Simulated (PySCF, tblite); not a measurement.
# C₆H₁₀BBr: geometry, infrared bands and NMR shifts

Wanted: the infrared bands and NMR shifts of C₆H₁₀BBr (`C=C(C)B(Br)C1CC1`), by calculation.

Programs: tblite 0.8.0 and PySCF 2.14.0, with density-fitted response routines of our own. Each step states its level of theory. These are calculated values for one molecule in the gas phase, unless marked as measured. Atoms are numbered from 0 throughout.

## 1. Starting geometry

18 atoms, charge 0, multiplicity 1; geometry from: force field or distance geometry start.

Bonds of the start (Å): C0–C1 1.34, C1–C2 1.53, C1–B3 1.58, B3–Br4 1.99, B3–C5 1.61, C5–C6 1.52, C6–C7 1.53, C7–C5 1.52, C0–H8 1.08, C0–H9 1.09, C2–H10 1.10, C2–H11 1.11, C2–H12 1.12, C5–H13 1.11, C6–H14 1.11, C6–H15 1.11, C7–H16 1.11, C7–H17 1.10.

## 2. Relaxing the molecule with GFN2-xTB

Job settings and geometry (Å):

```
{"job": {"kind": "relax", "xc": "GFN2-xTB", "basis": "xTB"}, "charge": 0, "multiplicity": 1}
C      2.105900     1.682700    -0.455900
C      1.330100     0.612100    -0.224100
C      1.823400    -0.448100     0.755600
B     -0.104700     0.479200    -0.878000
Br    -0.692600     1.699300    -2.341000
C     -1.044500    -0.779700    -0.518200
C     -2.507500    -0.459100    -0.277800
C     -1.592100    -0.768000     0.904700
H      3.073600     1.794100     0.018600
H      1.767900     2.479600    -1.113200
H      2.915800    -0.417000     0.869500
H      1.541100    -1.461200     0.389100
H      1.339100    -0.276800     1.754100
H     -0.817300    -1.792000    -0.919300
H     -3.209700    -1.278700    -0.526500
H     -2.810800     0.607800    -0.319000
H     -1.760200    -1.777100     1.341100
H     -1.366400     0.109300     1.528600
```

On the command line:

```
> OMP_NUM_THREADS=1 python probes_run.py task.json out
```

One launch serves the whole session: the jobs run in the order shown.

Standard output:

```text
step      E/eV     max force
  0    -631.82676    1.452
  1    -631.99632    1.242
  2    -632.17846    0.573
  3    -632.20350    0.391
  4    -632.23284    0.375
  5    -632.24034    0.249
  6    -632.24744    0.188
  7    -632.25048    0.116
  8    -632.25220    0.110
  9    -632.25300    0.058
 10    -632.25372    0.061
 11    -632.25455    0.069
 12    -632.25530    0.076
 13    -632.25594    0.060
 14    -632.25657    0.062
 15    -632.25730    0.069
 16    -632.25811    0.075
 17    -632.25886    0.062
 18    -632.25951    0.058
 19    -632.26014    0.068
 20    -632.26075    0.066
 21    -632.26124    0.046
 22    -632.26159    0.052
 23    -632.26195    0.051
 24    -632.26249    0.076
 25    -632.26338    0.092
 26    -632.26463    0.086
 27    -632.26595    0.093
 28    -632.26713    0.077
 29    -632.26827    0.087
 30    -632.26937    0.086
 31    -632.27048    0.074
 32    -632.27165    0.084
 33    -632.27294    0.089
 34    -632.27441    0.080
 35    -632.27594    0.077
 36    -632.27726    0.084
 37    -632.27836    0.075
 38    -632.27938    0.074
 39    -632.28031    0.077
 40    -632.28125    0.091
 41    -632.28249    0.118
 42    -632.28449    0.107
 43    -632.29032    0.118
 44    -632.29288    0.124
 45    -632.29597    0.129
 46    -632.29803    0.183
 47    -632.30071    0.176
 48    -632.30429    0.171
 49    -632.30964    0.128
 50    -632.31292    0.115
 51    -632.31641    0.138
 52    -632.31895    0.151
 53    -632.32259    0.162
 54    -632.32594    0.156
 55    -632.32724    0.213
 56    -632.32991    0.088
 57    -632.33088    0.077
 58    -632.33261    0.090
 59    -632.33373    0.107
 60    -632.33487    0.088
 61    -632.33555    0.061
 62    -632.33621    0.073
 63    -632.33715    0.078
 64    -632.33856    0.082
 65    -632.33960    0.070
 66    -632.34060    0.085
 67    -632.34170    0.087
 68    -632.34323    0.090
 69    -632.34507    0.115
 70    -632.34699    0.127
 71    -632.34893    0.127
 72    -632.35117    0.112
 73    -632.35355    0.132
 74    -632.35684    0.154
 75    -632.36094    0.155
 76    -632.36518    0.168
 77    -632.36958    0.166
 78    -632.37399    0.198
 79    -632.37901    0.224
 80    -632.38396    0.183
 81    -632.38840    0.185
 82    -632.39034    0.131
 83    -632.39232    0.121
 84    -632.39206    0.301
 85    -632.39513    0.101
 86    -632.39655    0.070
 87    -632.39945    0.092
 88    -632.40106    0.097
 89    -632.40313    0.090
 90    -632.40712    0.100
 91    -632.41001    0.102
 92    -632.41156    0.121
 93    -632.41311    0.099
 94    -632.41482    0.077
 95    -632.41759    0.079
 96    -632.41907    0.083
 97    -632.42024    0.079
 98    -632.42095    0.062
 99    -632.42160    0.058
100    -632.42221    0.055
101    -632.42268    0.072
102    -632.42316    0.045
103    -632.42361    0.042
104    -632.42407    0.043
105    -632.42458    0.050
106    -632.42493    0.036
107    -632.42514    0.034
108    -632.42530    0.030
109    -632.42548    0.031
110    -632.42570    0.036
111    -632.42597    0.046
112    -632.42634    0.050
113    -632.42681    0.049
114    -632.42724    0.048
115    -632.42752    0.026
116    -632.42770    0.025
117    -632.42785    0.024
118    -632.42802    0.028
119    -632.42822    0.036
120    -632.42845    0.038
121    -632.42870    0.040
122    -632.42891    0.047
123    -632.42915    0.036
124    -632.42941    0.036
125    -632.42969    0.041
126    -632.42986    0.037
127    -632.42996    0.022
128    -632.43001    0.016
129    -632.43006    0.015
130    -632.43010    0.015
131    -632.43014    0.010
132    -632.43016    0.010
133    -632.43019    0.010
134    -632.43021    0.011
135    -632.43025    0.016
136    -632.43031    0.016
137    -632.43039    0.016
138    -632.43049    0.020
139    -632.43061    0.022
140    -632.43077    0.025
141    -632.43099    0.033
142    -632.43129    0.040
143    -632.43173    0.051
144    -632.43228    0.054
145    -632.43292    0.048
146    -632.43355    0.039
147    -632.43395    0.035
148    -632.43421    0.041
149    -632.43439    0.044
150    -632.43452    0.042
151    -632.43468    0.029
152    -632.43491    0.037
153    -632.43505    0.064
154    -632.43518    0.030
155    -632.43529    0.022
156    -632.43534    0.024
157    -632.43543    0.014
158    -632.43550    0.015
159    -632.43554    0.016
160    -632.43558    0.018
161    -632.43563    0.020
162    -632.43570    0.026
163    -632.43578    0.024
164    -632.43584    0.021
165    -632.43588    0.010
```

The steps of the relaxation: (not every step is listed)

```tsv
step	energy from step 0 (eV)	largest force (eV/Å)
0	0.0000	1.4517
1	-0.1696	1.2422
2	-0.3517	0.5726
3	-0.3767	0.3914
4	-0.4061	0.3749
5	-0.4136	0.2487
6	-0.4207	0.1878
7	-0.4237	0.1158
8	-0.4254	0.1100
23	-0.4352	0.0509
38	-0.4526	0.0743
53	-0.4958	0.1620
68	-0.5165	0.0898
83	-0.5656	0.1211
98	-0.5942	0.0622
113	-0.6001	0.0485
128	-0.6033	0.0163
143	-0.6050	0.0507
158	-0.6087	0.0152
160	-0.6088	0.0183
161	-0.6089	0.0205
162	-0.6089	0.0265
163	-0.6090	0.0239
164	-0.6091	0.0208
165	-0.6091	0.0103
```

Close pairs (by a distance rule), those that changed most:

```tsv
bond	before (Å)	after (Å)	change (Å)
B3–Br4	1.994	1.893	-0.101
B3–C5	1.612	1.547	-0.064
C6–C7	1.527	1.479	-0.048
C2–H12	1.123	1.089	-0.034
C7–H16	1.112	1.080	-0.033
C6–H15	1.110	1.080	-0.030
C6–H14	1.108	1.079	-0.028
C5–H13	1.112	1.086	-0.027
```

The next job starts from the end point, and lists it.

## 3. Harmonic vibrations with GFN2-xTB

Job settings and geometry (Å):

```
{"job": {"kind": "ir", "xc": "GFN2-xTB", "basis": "xTB"}, "charge": 0, "multiplicity": 1}
C      2.193634     1.647965    -0.542138
C      1.443862     0.605404    -0.171395
C      2.123078    -0.635437     0.347696
B     -0.113941     0.626885    -0.257124
Br    -0.979998     2.180027    -0.904922
C     -0.997149    -0.569858     0.169101
C     -2.301136    -0.882406    -0.554545
C     -2.355812    -0.346604     0.822758
H      3.270920     1.629051    -0.481196
H      1.765599     2.562259    -0.920205
H      3.204049    -0.516587     0.355584
H      1.871870    -1.491444    -0.277305
H      1.788769    -0.852630     1.361508
H     -0.485443    -1.455202     0.533781
H     -2.531460    -1.923806    -0.720770
H     -2.594171    -0.236283    -1.369264
H     -2.626561    -1.007834     1.632125
H     -2.684869     0.672819     0.964656
```

Standard output:

```text
mode    cm-1     km/mol
  1      26.2      0.55
  2      55.0      0.00
  3     139.6      0.19
  4     175.0      1.43
  5     176.9      1.43
  6     181.9      0.70
  7     296.5      0.39
  8     317.2      1.76
  9     341.0      0.14
 10     467.4      1.80
 11     525.6      0.22
 12     550.6     49.07
 13     665.4     11.87
 14     801.2      2.31
 15     876.6     54.29
 16     879.3      8.58
 17     898.8      0.70
 18     926.4     20.12
 19     931.9      3.03
 20     978.7      5.02
 21    1015.5     39.87
 22    1038.3    144.10
 23    1038.7      3.79
 24    1067.5      9.46
 25    1075.1      0.04
 26    1111.9      0.01
 27    1125.0     78.94
 28    1162.5      0.28
 29    1251.9     30.67
 30    1269.3      7.86
 31    1357.4     97.08
 32    1399.7      5.37
 33    1424.8     23.79
 34    1442.2      1.80
 35    1484.7      6.63
 36    1485.1      1.34
 37    1495.6      5.54
 38    1644.5     35.82
 39    3005.1     26.93
 40    3016.2     15.21
 41    3028.7     23.97
 42    3034.5     24.09
 43    3081.6     16.31
 44    3083.6     15.25
 45    3083.9     24.79
 46    3088.2     17.80
 47    3105.2     76.05
 48    3111.8     53.57
```

The strongest bands and the atoms that carry them (share of the mass-weighted mode):

```tsv
cm⁻¹	km/mol	atoms
551	49.1	B3 45 %, C1 27 %
877	54.3	B3 50 %, C2 11 %
1016	39.9	H10 13 %
1038	144.1	H10 17 %, B3 16 %, H11 13 %, C2 11 %
1125	78.9	B3 34 %, H13 20 %, C5 17 %
1357	97.1	C5 38 %, H13 17 %
3105	76.0	H14 34 %, H16 26 %, H15 16 %, H17 13 %
3112	53.6	H9 75 %, H8 15 %
```

## 4. Shielding tensors: PBE0/pcSseg-1

Same as in step 3 but for these lines:

```diff
@@ -1,2 +1,2 @@
-{"job": {"kind": "ir", "xc": "GFN2-xTB", "basis": "xTB"}, "charge": 0, "multiplicity": 1}
+{"job": {"kind": "nmr", "xc": "PBE0", "basis": "pcSseg-1"}, "charge": 0, "multiplicity": 1}
 C      2.193634     1.647965    -0.542138
```

Method: GIAO PBE0/pcSseg-1 NMR shielding, non-relativistic, gas phase.

Standard output:

```text
coarse grid: 68312 points
cycle   1  E = -2832.6862201577  dE = -1.989e-01  |g| = 7.846e-01  |ddm| = 3.860e+00
cycle   2  E = -2832.6851484884  dE =  1.072e-03  |g| = 5.461e-01  |ddm| = 7.505e-01
cycle   3  E = -2832.7321297831  dE = -4.698e-02  |g| = 1.565e-01  |ddm| = 5.319e-01
cycle   4  E = -2832.7378330748  dE = -5.703e-03  |g| = 4.335e-02  |ddm| = 1.783e-01
cycle   5  E = -2832.7382721998  dE = -4.391e-04  |g| = 1.661e-02  |ddm| = 5.029e-02
cycle   6  E = -2832.7383449911  dE = -7.279e-05  |g| = 2.215e-03  |ddm| = 1.559e-02
cycle   7  E = -2832.7383460799  dE = -1.089e-06  |g| = 9.682e-04  |ddm| = 2.690e-03
final grid: 145256 points
cycle   8  E = -2832.7383849173  dE =  7.107e-08  |g| = 1.231e-03  |ddm| = 3.022e-03
cycle   9  E = -2832.7383846061  dE =  3.112e-07  |g| = 1.655e-03  |ddm| = 2.434e-03
cycle  10  E = -2832.7383853001  dE = -6.940e-07  |g| = 1.799e-04  |ddm| = 1.402e-03
cycle  11  E = -2832.7383853087  dE = -8.612e-09  |g| = 1.870e-05  |ddm| = 1.596e-04
cycle  12  E = -2832.7383853088  dE = -7.731e-11  |g| = 6.940e-06  |ddm| = 2.495e-05
converged SCF energy = -2832.7383853088

GIAO shielding tensors (ppm)
atom      isotropic    diamagn.    paramagn.     s11        s22        s33       span
  0 C       39.582     252.248    -212.665    -67.322     41.358    144.710    212.032
  1 C       33.394     258.862    -225.468    -83.878      8.341    175.721    259.599
  2 C      159.724     247.004     -87.280    145.146    152.218    181.808     36.662
  3 B       29.628     188.407    -158.779    -29.420     29.091     89.214    118.635
  4 Br    2401.993    3127.048    -725.055   1764.665   2490.972   2950.343   1185.678
  5 C      173.672     250.760     -77.088    119.590    180.096    221.330    101.740
  6 C      170.507     252.762     -82.255    140.063    173.051    198.406     58.343
  7 C      170.384     252.707     -82.323    139.785    173.077    198.289     58.504
  8 H       25.305      30.211      -4.907     23.014     24.470     28.431      5.417
  9 H       24.945      31.730      -6.785     21.579     22.394     30.863      9.284
 10 H       29.602      29.977      -0.376     25.383     28.499     34.923      9.541
 11 H       29.242      30.574      -1.332     24.897     29.145     33.685      8.788
 12 H       29.241      30.591      -1.350     24.881     29.169     33.672      8.792
 13 H       30.586      34.049      -3.463     22.450     29.130     40.179     17.729
 14 H       30.609      30.349       0.259     24.404     26.288     41.134     16.730
 15 H       30.527      31.436      -0.909     23.303     30.713     37.564     14.260
 16 H       30.600      30.347       0.253     24.413     26.268     41.118     16.705
 17 H       30.541      31.426      -0.885     23.328     30.735     37.560     14.232
```

Wall time 73 s (1 thread of Arm Neoverse N1, shared host); peak memory 0.87 GiB.

The references, computed at this level on geometries of the same kind, shield at (ppm): 1H TMS 31.72, 13C TMS 186.9, 11B BF3·OEt2 100.1, 79Br HBr 2622. Their shielding less the atom's gives the shift. The references are single molecules in the gas phase. Atoms listed in one row are averaged.

```tsv
atoms	environment	σ (ppm)	δ (ppm)	δ scaled to CDCl3
C1	fully substituted alkene carbon	33.4	153.5	147.9
C0	terminal =CH2 carbon	39.6	147.3	141.9
C2	allylic methyl carbon	159.7	27.2	24.6
C6, C7	three-membered-ring carbon	170.4	16.5	14.2
C5	three-membered-ring carbon	173.7	13.3	11.0
H9	hydrogen on a terminal =CH2 carbon	24.95	6.77	6.49
H8	hydrogen on a terminal =CH2 carbon	25.30	6.41	6.15
H10, H11, H12	hydrogen on an allylic methyl carbon	29.36	2.36	2.33
H15, H17	hydrogen on a three-membered-ring carbon	30.53	1.18	1.22
H13	hydrogen on a three-membered-ring carbon	30.59	1.13	1.17
H14, H16	hydrogen on a three-membered-ring carbon	30.60	1.11	1.15
B3	boron bonded to 2 C, Br	29.6	70.4	–
Br4	bromine bonded to B	2402	220	–
```

The scaled column applies a straight-line fit of computed shieldings to shifts measured in CDCl3, with any fitted terms for Cl, Br or S neighbours (root-mean-square error 0.16 ppm for H, 1.9 ppm for C).

Charges from the same density, by scheme (e):

```tsv
atoms	Mulliken	IAO	Hirshfeld	ESP fit
C0	-0.07	-0.25	-0.08	-0.46
C1	-0.56	-0.11	-0.07	0.26
C2	-0.19	-0.41	-0.12	-0.47
B3	0.72	0.13	0.15	-0.03
Br4	-0.28	-0.04	-0.03	-0.09
C5	-0.50	-0.28	-0.12	-0.01
C6, C7	-0.19	-0.26	-0.08	-0.27
```

Mayer bond orders: C0–C1 1.94, C1–C2 1.06, C1–B3 0.93, B3–Br4 1.01, B3–C5 0.98, C5–C6 0.92, C6–C7 1.00, C7–C5 0.92.

Ring of atoms C5, C6, C7: NICS(0) -44.6, NICS(1) -8.4, NICS(1)zz -27.6 ppm (means of both faces).

The two faces differ (NICS(1)zz -30.7 and -24.4 ppm).

In rings of three or four atoms NICS is ruled by the nearby σ bonds, so it says little on aromaticity.

## 5. Summary of results

| quantity | value |
| --- | --- |
| strongest single infrared mode (GFN2-xTB) | 1038 cm⁻¹, 144 km/mol |
| zero-point energy (GFN2-xTB) | 91.1 kcal/mol |
| 13C shifts against TMS (PBE0/pcSseg-1, means over atoms taken as alike) | 153.5, 147.3, 27.2, 16.5, 13.3 ppm |
| 1H shifts against TMS (PBE0/pcSseg-1, means over atoms taken as alike) | 6.77, 6.41, 2.36, 1.18, 1.13, 1.11 ppm |
| 11B shifts against BF3·OEt2 (PBE0/pcSseg-1) | 70.4 ppm |
| 79Br shifts against HBr (PBE0/pcSseg-1) | 220 ppm |

Over 165 steps the energy fell by 0.609 eV; of the close pairs, B3–Br4 changed most, 1.994 to 1.893 Å. All 48 modes are real, so the xTB geometry is a minimum. GFN2-xTB is a fitted tight-binding method: band positions and strengths are rough. Its intensities can rank the bands wrongly. The most deshielded carbon is C1 (fully substituted alkene carbon), at 153.5 ppm: an sp2 carbon of a C=C bond. At PBE0/pcSseg-1: The widest tensor belongs to Br4: span 1186 ppm, with a paramagnetic part of -725 ppm. Spin-orbit coupling is left out, which matters for shieldings and couplings at and beside the heavy atoms.
